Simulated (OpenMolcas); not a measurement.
# C11H10 (2-methylnaphthalene): a chain of runs

Wanted: a single-point energy (singlet C11H10, HF/ANO-S-MB), then the excited states (singlet C11H10, CASSCF(2,2)/ANO-S-VDZ), then the excited states (singlet C11H10, CASPT2(2,2)/ANO-S-VDZ), then a single-point energy (doublet [C11H10]+, CASPT2(1,2)/ANO-S-VDZ) of C11H10. 

The results are computed with OpenMolcas 26.06.

### Step 1. The molecule

The species is C11H10 (21 atoms), meant as a singlet with charge 0. SMILES: `Cc1ccc2ccccc2c1`. Geometry: relaxed at GFN2-xTB.

Some bond lengths: C1–C2 1.498 Å, C2–C3 1.411 Å, C3–C4 1.364 Å, C4–C5 1.411 Å, C5–C6 1.409 Å, C6–C7 1.367 Å, C7–C8 1.403 Å, C8–C9 1.367 Å, C5–C10 1.419 Å, C9–C10 1.410 Å, C2–C11 1.369 Å, C10–C11 1.410 Å, C1–H12 1.090 Å, C1–H13 1.087 Å, C1–H14 1.089 Å, C3–H15 1.081 Å. Some angles: C1–C2–C3 119.2°, C1–C2–C11 121.8°, C3–C2–C11 119.0°, C2–C3–C4 121.1°, C3–C4–C5 120.8°, C4–C5–C6 122.4°, C4–C5–C10 118.6°, C6–C5–C10 119.1°, C5–C6–C7 120.7°, C6–C7–C8 120.3°.

### Step 2. The energy at HF/ANO-S-MB (run 1)

Input file step1.inp:

```
&GATEWAY
  Coord
  21
  angstrom
  C        1.662130      -2.527320      -1.458590
  C        0.759800      -1.460840      -0.917600
  C       -0.579760      -1.405640      -1.355910
  C       -1.435890      -0.452300      -0.887130
  C       -1.004020       0.508230       0.051950
  C       -1.859880       1.507790       0.556930
  C       -1.405480       2.422500       1.465510
  C       -0.074970       2.377660       1.909550
  C        0.778840       1.419940       1.438300
  C        0.341380       0.462170       0.500160
  C        1.197810      -0.537660      -0.005940
  H        1.285120      -3.513330      -1.188870
  H        2.670540      -2.422910      -1.067130
  H        1.702420      -2.474590      -2.545740
  H       -0.920580      -2.136880      -2.075460
  H       -2.460690      -0.418780      -1.229780
  H       -2.883790       1.537550       0.211250
  H       -2.066620       3.186440       1.848340
  H        0.268160       3.107970       2.628140
  H        1.804220       1.382530       1.778800
  H        2.221250      -0.562510       0.343240
  Basis=ANO-S-MB
  Group=NoSym

&SEWARD

&SCF
  PrOrbitals=1 1
```

The run is started by

```bash
$ export MOLCAS_MEM=1860
$ pymolcas step1.inp > step1.log
```

The program printed:

```text
--- Start Module: gateway ---
[...]
--- Stop Module: gateway /rc=_RC_ALL_IS_WELL_ ---
--- Start Module: seward ---
[...]
      Basis functions           65
--- Stop Module: seward /rc=_RC_ALL_IS_WELL_ ---
[...]
--- Start Module: scf ---
[...]
       Convergence after  12 Iterations
[...]
::    Total SCF energy                               -421.5051346717
[...]
      Total spin, S                                     0.0000000000
[...]
      Total electronic charge=   76.000000
      Total            charge=   -0.000000
[...]
      Dipole Moment (debye):
      Origin of the operator (angstrom)=   -0.1253    0.1791    0.1004
                   X=  2.3077E-01               Y= -4.8807E-01               Z= -3.0480E-01           Total=  6.1997E-01
      Quadrupole Moment (debye*angstrom):
[...]
--- Stop Module: scf /rc=_RC_ALL_IS_WELL_ ---
[...]
```

Run time: 11 s. Hardware: 1 thread of Intel Xeon 6975P-C (Granite Rapids), shared host; peak memory 0.41 GiB.

### Step 3. The vertical excitations at CASSCF(2,2)/ANO-S-VDZ (RICD fitting, 3 states averaged) (run 2)

Input file step2.inp:

```
* C11H10 CASSCF

&GATEWAY
  COORD
  21
  angstrom
  C        1.662130      -2.527320      -1.458590
  C        0.759800      -1.460840      -0.917600
  C       -0.579760      -1.405640      -1.355910
  C       -1.435890      -0.452300      -0.887130
  C       -1.004020       0.508230       0.051950
  C       -1.859880       1.507790       0.556930
  C       -1.405480       2.422500       1.465510
  C       -0.074970       2.377660       1.909550
  C        0.778840       1.419940       1.438300
  C        0.341380       0.462170       0.500160
  C        1.197810      -0.537660      -0.005940
  H        1.285120      -3.513330      -1.188870
  H        2.670540      -2.422910      -1.067130
  H        1.702420      -2.474590      -2.545740
  H       -0.920580      -2.136880      -2.075460
  H       -2.460690      -0.418780      -1.229780
  H       -2.883790       1.537550       0.211250
  H       -2.066620       3.186440       1.848340
  H        0.268160       3.107970       2.628140
  H        1.804220       1.382530       1.778800
  H        2.221250      -0.562510       0.343240
  BASIS=ANO-S-MB
  GROUP=NoSym

&SEWARD

&RASSCF
  FILEORB=$CurrDir/step1.ScfOrb
  SPIN=1
  NACTEL=2 0 0
  INACTIVE=37
  RAS2=2
  CIROOT=3 3 1
  ORBLISTING=Nothing
>>> COPY $Project.RunFile RUNFIL1
>>> COPY $Project.RasOrb INPORB

&GATEWAY
  COORD
  21
  angstrom
  C        1.662130      -2.527320      -1.458590
  C        0.759800      -1.460840      -0.917600
  C       -0.579760      -1.405640      -1.355910
  C       -1.435890      -0.452300      -0.887130
  C       -1.004020       0.508230       0.051950
  C       -1.859880       1.507790       0.556930
  C       -1.405480       2.422500       1.465510
  C       -0.074970       2.377660       1.909550
  C        0.778840       1.419940       1.438300
  C        0.341380       0.462170       0.500160
  C        1.197810      -0.537660      -0.005940
  H        1.285120      -3.513330      -1.188870
  H        2.670540      -2.422910      -1.067130
  H        1.702420      -2.474590      -2.545740
  H       -0.920580      -2.136880      -2.075460
  H       -2.460690      -0.418780      -1.229780
  H       -2.883790       1.537550       0.211250
  H       -2.066620       3.186440       1.848340
  H        0.268160       3.107970       2.628140
  H        1.804220       1.382530       1.778800
  H        2.221250      -0.562510       0.343240
  BASIS=ANO-S-VDZ
  GROUP=NoSym
  RICD

&SEWARD
>>> COPY $Project.RunFile RUNFIL2

&EXPBAS

&RASSCF
  FILEORB=$Project.ExpOrb
  SPIN=1
  NACTEL=2 0 0
  INACTIVE=37
  RAS2=2
  CIROOT=3 3 1
  ORBLISTING=Nothing
  ORBAPPEAR=Compact
```

The run is started by

```bash
$ export MOLCAS_MEM=1860
$ pymolcas step2.inp > step2.log
```

The program printed:

```text
--- Start Module: gateway ---
[...]
--- Stop Module: gateway /rc=_RC_ALL_IS_WELL_ ---
[...]
      Basis functions           65
[...]
      Number of active orbitals                  2
[...]
      Spin quantum number                      0.0
[...]
      Active orbitals                            2
[...]
      Number of CSFs                             3
[...]
      Number of root(s) required                 3
[...]
      Convergence after 21 iterations
[...]
      Natural orbitals and occupation numbers for root  1
      sym 1:   1.970948   0.029052
      Natural orbitals and occupation numbers for root  2
      sym 1:   0.971448   1.028552
      Natural orbitals and occupation numbers for root  3
      sym 1:   1.971048   0.028952
      ************************************************************************************************************************
      *                                                    Final results                                                     *
[...]
::    RASSCF root number  1 Total energy:   -421.50588358
::    RASSCF root number  2 Total energy:   -421.24411279
::    RASSCF root number  3 Total energy:   -421.07898481
[...]
      Basis functions          119
[...]
--- Start Module: expbas ---
[...]
--- Start Module: rasscf ---
[...]
      Convergence after 26 iterations
[...]
      Natural orbitals and occupation numbers for root  1
      sym 1:   1.977633   0.022367
      Natural orbitals and occupation numbers for root  2
      sym 1:   0.963881   1.036119
      Natural orbitals and occupation numbers for root  3
      sym 1:   0.022226   1.977774
[...]
::    RASSCF root number  1 Total energy:   -422.26348189
::    RASSCF root number  2 Total energy:   -422.03357979
::    RASSCF root number  3 Total energy:   -421.87796506
[...]
      Total electronic charge=   76.000000
      Total            charge=   -0.000000
[...]
```

Run time: 23 s. Hardware: 1 thread of Intel Xeon 6975P-C (Granite Rapids), shared host; peak memory 0.41 GiB.

The roots found:

| excited state | energy (eV) |
| --- | --- |
| 1 | 6.256 |
| 2 | 10.490 |

Run 3 isn't shown in full; the table further down has it.

### Step 4. The doublet cation: a single-point energy at CASPT2(1,2)/ANO-S-VDZ (RICD fitting, ipea shift 0.25 Eh, pt2 variant SS) (run 4)

Input file step4.input:

```
* C11H10 CASPT2

&GATEWAY
 Coord
 21
 angstrom
 C        1.662130      -2.527320      -1.458590
 C        0.759800      -1.460840      -0.917600
 C       -0.579760      -1.405640      -1.355910
 C       -1.435890      -0.452300      -0.887130
 C       -1.004020       0.508230       0.051950
 C       -1.859880       1.507790       0.556930
 C       -1.405480       2.422500       1.465510
 C       -0.074970       2.377660       1.909550
 C        0.778840       1.419940       1.438300
 C        0.341380       0.462170       0.500160
 C        1.197810      -0.537660      -0.005940
 H        1.285120      -3.513330      -1.188870
 H        2.670540      -2.422910      -1.067130
 H        1.702420      -2.474590      -2.545740
 H       -0.920580      -2.136880      -2.075460
 H       -2.460690      -0.418780      -1.229780
 H       -2.883790       1.537550       0.211250
 H       -2.066620       3.186440       1.848340
 H        0.268160       3.107970       2.628140
 H        1.804220       1.382530       1.778800
 H        2.221250      -0.562510       0.343240
 Basis = ANO-S-VDZ
 Group = NoSym
 RICD

&SEWARD

&RASSCF
 FileOrb = $CurrDir/step2.RasOrb
 Spin = 2
 Nactel = 1 0 0
 Inactive = 37
 Ras2 = 2
 OrbListing = Nothing
 OrbAppear = Compact

&CASPT2
 Imaginary = 0.2

&RASSI
 NrOfJobIphs = 1 all
 IphNames
 JOBMIX
 EJob
```

The run is started by

```bash
$ export MOLCAS_MEM=1860
$ pymolcas step4.input > step4.log
```

The program printed:

```text
--- Start Module: gateway ---
[...]
--- Stop Module: gateway /rc=_RC_ALL_IS_WELL_ ---
[...]
      Basis functions          119
[...]
      Number of active orbitals                  2
[...]
      Spin quantum number                      0.5
[...]
      Active orbitals                            2
[...]
      Number of CSFs                             2
[...]
      Number of root(s) required                 1
[...]
      Convergence after 26 iterations
[...]
      printout of CI-coefficients larger than  0.05 for root  1
      energy=    -421.991374
      conf/sym  11     Coeff  Weight
             1  u0   1.00000 1.00000
      Natural orbitals and occupation numbers for root  1
      sym 1:   1.000000   0.000000
      ************************************************************************************************************************
      *                                                    Final results                                                     *
[...]
::    RASSCF root number  1 Total energy:   -421.99137444
[...]
      Total electronic charge=   75.000000
      Total            charge=    1.000000
[...]
      Dipole Moment (debye):
      Origin of the operator (angstrom)=   -0.1253    0.1791    0.1004
                   X= -1.4022E-01               Y=  1.6215E-01               Z=  9.3046E-02           Total=  2.3369E-01
      Center of Charge (angstrom)
[...]
      E2 (Variational):          -0.8718125532
      Total energy:            -422.8631869926
[...]
      Reference weight:           0.72520
[...]
::    CASPT2 Root  1     Total energy:   -422.86318699
[...]
::    RASSI State    1     Total energy:    -422.86318699261824
[...]
  SPIN-FREE ENERGIES:
  (Shifted by EMIN (a.u.) =       -422.8631869926)
 SF State       Relative EMIN(au)   Rel lowest level(eV)    D:o, cm**(-1)
     1             0.0000000000        0.0000000000              0.0000
[...]
```

Wall time 13 s (1 thread of Intel Xeon 6975P-C (Granite Rapids), shared host); peak memory 0.086 GiB.

### Step 5. The series

| run | level | integral approximation | task | partner | energy (Eh) | dipole moment (D) of the reference | wall time |
| --- | --- | --- | --- | --- | --- | --- | --- |
| 1 | HF/ANO-S-MB | none | energy | base | -421.505135 | 0.62 | 11 s |
| 2 | CASSCF(2,2)/ANO-S-VDZ (RICD fitting, 3 states averaged) | RICD | excited | base | -422.263482 | 0.57 | 23 s |
| 3 | CASPT2(2,2)/ANO-S-VDZ (RICD fitting, ipea shift 0.25 Eh, pt2 variant MS, 3 states averaged) | RICD | excited | base | -423.146262 | 0.57 | 14 s |
| 4 | CASPT2(1,2)/ANO-S-VDZ (RICD fitting, ipea shift 0.25 Eh, pt2 variant SS) | RICD | energy | cation | – | – | 13 s |

### Step 6. Results

```
                                                                       quantity          value
                  run 3, CASPT2(2,2)/ANO-S-VDZ: energy of the lowest of 3 roots  -423.14626 Eh
                   run 3, CASPT2(2,2)/ANO-S-VDZ: dipole moment (CASSCF density)         0.57 D
run 3, CASPT2(2,2)/ANO-S-VDZ: lowest excitation energy within this active space        5.16 eV
```

What this shows: In run 1 the basis is minimal, so the values are rough. All runs together took 62 s, the longest 23 s. 
